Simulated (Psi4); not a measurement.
# CH6ClNSi (SMILES C[SiH](N)Cl) at M06-L/6-31G(d) (spherical functions)

What is the energy change on altering one bond length of CH6ClNSi at M06-L/6-31G* (spherical functions)? 

The results are computed with Psi4 1.11.

5 further runs of the same task are left out: 4 that didn't finish, 1 set aside as unsound or not needed.

### Step 1. The structure to begin with

The species is CH6ClNSi (10 atoms), meant as a singlet with charge 0. As SMILES, `C[SiH](N)Cl`. The coordinates come from a PBE0-D4/def2-TZVP relaxation. This is one conformer, not always the lowest.

Bond lengths: C1–Si2 1.853 Å, Si2–N3 1.706 Å, Si2–Cl4 2.081 Å, C1–H5 1.092 Å, C1–H6 1.092 Å, C1–H7 1.093 Å, Si2–H8 1.480 Å, N3–H9 1.008 Å, N3–H10 1.008 Å. Some angles: C1–Si2–N3 110.0°, C1–Si2–Cl4 106.9°, N3–Si2–Cl4 113.8°, C1–Si2–H8 113.9°, N3–Si2–H8 107.4°, Cl4–Si2–H8 105.0°, Si2–C1–H5 110.6°, Si2–C1–H6 110.4°, Si2–C1–H7 110.6°, Si2–N3–H9 120.0°.

### Step 2. Energy and forces at M06-L/6-31G(d) (spherical functions)

File ch6clnsi.xyz:

```xyz
10
CH6ClNSi
C     -0.924300     0.960300    -0.429600
Si    -0.055600    -0.637600    -0.073400
N      1.200800    -0.379200     1.050800
Cl     0.594900    -1.392500    -1.900800
H     -1.720000     0.809500    -1.161600
H     -1.359500     1.369700     0.485000
H     -0.226900     1.694300    -0.841400
H     -0.936500    -1.689500     0.482600
H      1.847500     0.382600     0.917600
H      1.662700    -1.168700     1.473800
```

File ch6clnsi.py:

```python
import psi4

psi4.set_memory('2200 MB')
psi4.set_num_threads(1)
psi4.set_output_file('psi4.out', False)

with open('ch6clnsi.xyz') as f:
    atoms = ''.join(f.readlines()[2:])
mol = psi4.geometry('0 1\n' + atoms + 'symmetry c1')

psi4.set_options({
    'puream': True,
    'e_convergence': 1e-09,
    'd_convergence': 1e-08,
    'scf_type': 'pk',
    'dft_radial_points': 99,
    'dft_spherical_points': 590,
})

E, wfn = psi4.gradient('m06-l/6-31G*', return_wfn=True)
psi4.oeprop(wfn, 'DIPOLE', 'LOWDIN_CHARGES', 'WIBERG_LOWDIN_INDICES')
print('gradient / Eh bohr^-1')
print(E.np.round(6))
print(f'energy = {wfn.energy():.10f} Eh')
for k, v in sorted(psi4.core.scalar_variables().items()):
    print(f'{k:45s} {v:18.10f}')
```

Command:

```bash
$ python ch6clnsi.py
```

psi4.out:

```text
[...]
  Running in c1 symmetry.
[...]
  Nuclear repulsion =  222.145996722657117
[...]
  Multiplicity = 1
[...]
  Nalpha       = 25
  Nbeta        = 25
[...]
    Number of basis functions: 76
[...]
   @RKS iter   1:  -845.77713277301893   -6.74222e-02   1.22516e-02 DIIS/ADIIS
[...]
   @RKS iter  12:  -846.19021878922877   -4.09273e-12   5.37292e-09 DIIS
[...]
    Orbital Energies [Eh]
    ---------------------
    Doubly Occupied:
       1A   -101.141906     2A    -65.856734     3A    -14.171221
       4A    -10.045612     5A     -9.376739     6A     -7.083287
       7A     -7.077182     8A     -7.077066     9A     -5.271427
      10A     -3.583066    11A     -3.580143    12A     -3.578740
      13A     -0.832964    14A     -0.772575    15A     -0.672458
      16A     -0.488992    17A     -0.465339    18A     -0.395536
      19A     -0.386405    20A     -0.361584    21A     -0.336638
      22A     -0.322513    23A     -0.285004    24A     -0.270116
      25A     -0.239518
[...]
  @RKS Final Energy:  -846.19021878922877
   => Energetics <=
    Nuclear Repulsion Energy =            222.1459967226571166
    One-Electron Energy =               -1608.8054701366038444
    Two-Electron Energy =                 604.3632710899187259
    DFT Exchange-Correlation Energy =     -63.8940164652008633
    Empirical Dispersion Energy =           0.0000000000000000
    VV10 Nonlocal Energy =                  0.0000000000000000
    Total Energy =                       -846.1902187892287657
[...]
  -Total Gradient:
     Atom            X                  Y                   Z
    ------   -----------------  -----------------  -----------------
       1       -0.001126560887     0.001949427244    -0.000022579855
       2        0.005561624363     0.004032745604    -0.001667211138
       3        0.000489936957    -0.001432724119    -0.003882020788
       4       -0.000798384103     0.001369542812     0.004053098788
       5        0.001474231940    -0.001078761896     0.001175921037
       6        0.000850731680    -0.001381381990    -0.000778292777
       7       -0.000143233268    -0.001940674355     0.000670493290
       8       -0.001862184452    -0.001873968932     0.001038920311
       9       -0.002422508154    -0.001645180801     0.000285560371
      10       -0.002125701164     0.001883739546    -0.000977082334
[...]
 Multipole Moments:
 ------------------------------------------------------------------------------------
     Multipole            Electronic (a.u.)      Nuclear  (a.u.)        Total (a.u.)
 ------------------------------------------------------------------------------------
 L = 1.  Multiply by 2.5417464519 to convert [e a0] to [Debye]
 Dipole X            :          2.6574255           -2.4423036            0.2151219
 Dipole Y            :         -4.9529196            5.5045785            0.5516588
 Dipole Z            :         -5.1179761            5.8733932            0.7554172
 Magnitude           :                                                    0.9598229
[...]
```

The script printed:

```text
gradient / Eh bohr^-1
[[-1.127e-03  1.949e-03 -2.300e-05]
 [ 5.562e-03  4.033e-03 -1.667e-03]
 [ 4.900e-04 -1.433e-03 -3.882e-03]
 [-7.980e-04  1.370e-03  4.053e-03]
 [ 1.474e-03 -1.079e-03  1.176e-03]
 [ 8.510e-04 -1.381e-03 -7.780e-04]
 [-1.430e-04 -1.941e-03  6.700e-04]
 [-1.862e-03 -1.874e-03  1.039e-03]
 [-2.423e-03 -1.645e-03  2.860e-04]
 [-2.126e-03  1.884e-03 -9.770e-04]]
energy = -846.1902187892 Eh
CURRENT ENERGY                                   -846.1902187892
CURRENT REFERENCE ENERGY                         -846.1902187892
DD SOLVATION ENERGY                                 0.0000000000
DFT FUNCTIONAL TOTAL ENERGY                      -846.1902187892
DFT TOTAL ENERGY                                 -846.1902187892
DFT VV10 ENERGY                                     0.0000000000
DFT XC ENERGY                                     -63.8940164652
GRID ELECTRONS ALPHA                               24.9999996915
GRID ELECTRONS BETA                                24.9999996915
GRID ELECTRONS TOTAL                               49.9999993831
NUCLEAR REPULSION ENERGY                          222.1459967227
ONE-ELECTRON ENERGY                             -1608.8054701366
PCM POLARIZATION ENERGY                             0.0000000000
PE ENERGY                                           0.0000000000
SCF ITERATION ENERGY                             -846.1902187892
SCF ITERATIONS                                     12.0000000000
SCF TOTAL ENERGY                                 -846.1902187892
TWO-ELECTRON ENERGY                               604.3632710899
XC GRID RADIAL POINTS                              99.0000000000
XC GRID SPHERICAL POINTS                          590.0000000000
XC GRID TOTAL POINTS                           550695.0000000000
```

It took 60 s on 1 thread of Intel Xeon Platinum 8259CL at 2.50GHz (Skylake/Cascade Lake), shared host; peak memory 1.6 GiB.

### Step 3. The distorted shape

File ch6clnsi.in:

```
memory 2.2 GB

molecule m {
  C
  Si 1 r2
  N 2 r3 1 a3
  Cl 2 r4 3 a4 1 d4
  H 1 r5 2 a5 3 d5
  H 1 r6 5 a6 2 d6
  H 1 r7 5 a7 6 d7
  H 2 r8 3 a8 1 d8
  H 3 r9 2 a9 8 d9
  H 3 r10 9 a10 2 d10

  r2 = 1.853322
  r3 = 1.705619
  a3 = 109.95816
  r4 = 2.3937
  a4 = 113.79106
  d4 = 119.85454
  r5 = 1.091652
  a5 = 110.57459
  d5 = 179.02835
  r6 = 1.092475
  a6 = 108.83053
  d6 = -121.4514
  r7 = 1.093024
  a7 = 107.77048
  d7 = -117.51857
  r8 = 1.48041
  a8 = 107.3628
  d8 = -124.47089
  r9 = 1.008118
  a9 = 119.99564
  d9 = -172.26504
  r10 = 1.007765
  a10 = 110.69773
  d10 = 146.08013
  symmetry c1
}

set {
  basis                6-31G*
  reference            rks
  puream               true
  e_convergence        1e-09
  d_convergence        1e-08
  scf_type             pk
  dft_radial_points    99
  dft_spherical_points 590
}

e_tot, wfn = gradient("m06-l", return_wfn=True)
```

Command:

```bash
$ psi4 ch6clnsi.in ch6clnsi.out -n 1
```

ch6clnsi.out:

```text
[...]
  Running in c1 symmetry.
[...]
  Nuclear repulsion =  210.288829173151669
[...]
  Multiplicity = 1
[...]
  Nalpha       = 25
  Nbeta        = 25
[...]
    Number of basis functions: 76
[...]
   @RKS iter   1:  -845.77003599244495   -2.41421e-01   1.21176e-02 DIIS/ADIIS
[...]
   @RKS iter  12:  -846.17335639296493   -5.57066e-12   7.55299e-09 DIIS
[...]
    Orbital Energies [Eh]
    ---------------------
    Doubly Occupied:
       1A   -101.124750     2A    -65.879192     3A    -14.190763
       4A    -10.059209     5A     -9.355089     6A     -7.062179
       7A     -7.055814     8A     -7.055738     9A     -5.291573
      10A     -3.603686    11A     -3.600255    12A     -3.598758
      13A     -0.848273    14A     -0.728650    15A     -0.684736
      16A     -0.500505    17A     -0.480192    18A     -0.400744
      19A     -0.395123    20A     -0.366561    21A     -0.325294
      22A     -0.319345    23A     -0.264272    24A     -0.251333
      25A     -0.247486
[...]
  @RKS Final Energy:  -846.17335639296493
   => Energetics <=
    Nuclear Repulsion Energy =            210.2888291731516688
    One-Electron Energy =               -1585.0761251970204739
    Two-Electron Energy =                 592.4288405192207847
    DFT Exchange-Correlation Energy =     -63.8149008883169131
    Empirical Dispersion Energy =           0.0000000000000000
    VV10 Nonlocal Energy =                  0.0000000000000000
    Total Energy =                       -846.1733563929649335
[...]
 Multipole Moments:
 ------------------------------------------------------------------------------------
     Multipole            Electronic (a.u.)      Nuclear  (a.u.)        Total (a.u.)
 ------------------------------------------------------------------------------------
 L = 1.  Multiply by 2.5417464519 to convert [e a0] to [Debye]
 Dipole X            :         -4.7622746            5.6425211            0.8802465
 Dipole Y            :          3.9691020           -5.2644615           -1.2953595
 Dipole Z            :          4.5472598           -5.0027563           -0.4554965
 Magnitude           :                                                    1.6310326
[...]
  -Total Gradient:
     Atom            X                  Y                   Z
    ------   -----------------  -----------------  -----------------
       1        0.005463056203    -0.002813024776    -0.002966490330
       2        0.024400683019    -0.022278957031    -0.012149481826
       3       -0.000980337222    -0.002623132141     0.001117688287
       4       -0.037713406457     0.024941077533     0.014508345297
       5        0.000340484539    -0.000953201361     0.001725991126
       6       -0.001449852258     0.000821749744    -0.000371962553
       7        0.000716488078     0.000239767391     0.001814434374
       8        0.006121911791    -0.000349397932    -0.000598338031
       9        0.002669690521     0.002267486249     0.000523950532
      10        0.000411811442     0.000937886158    -0.003563339533
[...]
```

It took 60 s on 1 thread of Intel Xeon Platinum 8259CL at 2.50GHz (Skylake/Cascade Lake), shared host; peak memory 1.5 GiB.

### Step 4. Summary of results

Level: M06-L/6-31G* (spherical functions).

| quantity | value |
| --- | --- |
| first shape: total energy | -846.19022 Eh |
| first shape: dipole moment | 2.44 D |
| first shape: HOMO energy | -6.52 eV |
| first shape: LUMO energy | 1.21 eV |
| first shape: HOMO–LUMO gap | 7.73 eV |
| first shape: largest force on an atom | 0.364 eV/Å |
| distorted shape: total energy | -846.17336 Eh |
| distorted shape: dipole moment | 4.15 D |
| distorted shape: HOMO energy | -6.73 eV |
| distorted shape: LUMO energy | -0.53 eV |
| distorted shape: HOMO–LUMO gap | 6.21 eV |
| distorted shape: largest force on an atom | 2.442 eV/Å |
| energy change with the Si2–Cl4 bond stretched from 2.081 to 2.394 Å | 0.459 eV |

In words: With the Si2–Cl4 bond stretched from 2.081 to 2.394 Å the energy rises by 0.46 eV (44.3 kJ/mol). The first shape isn't relaxed at this level, so the change isn't measured from a minimum. The largest force (first shape) is 0.36 eV/Å: the shape isn't a stationary point for this species at this level.
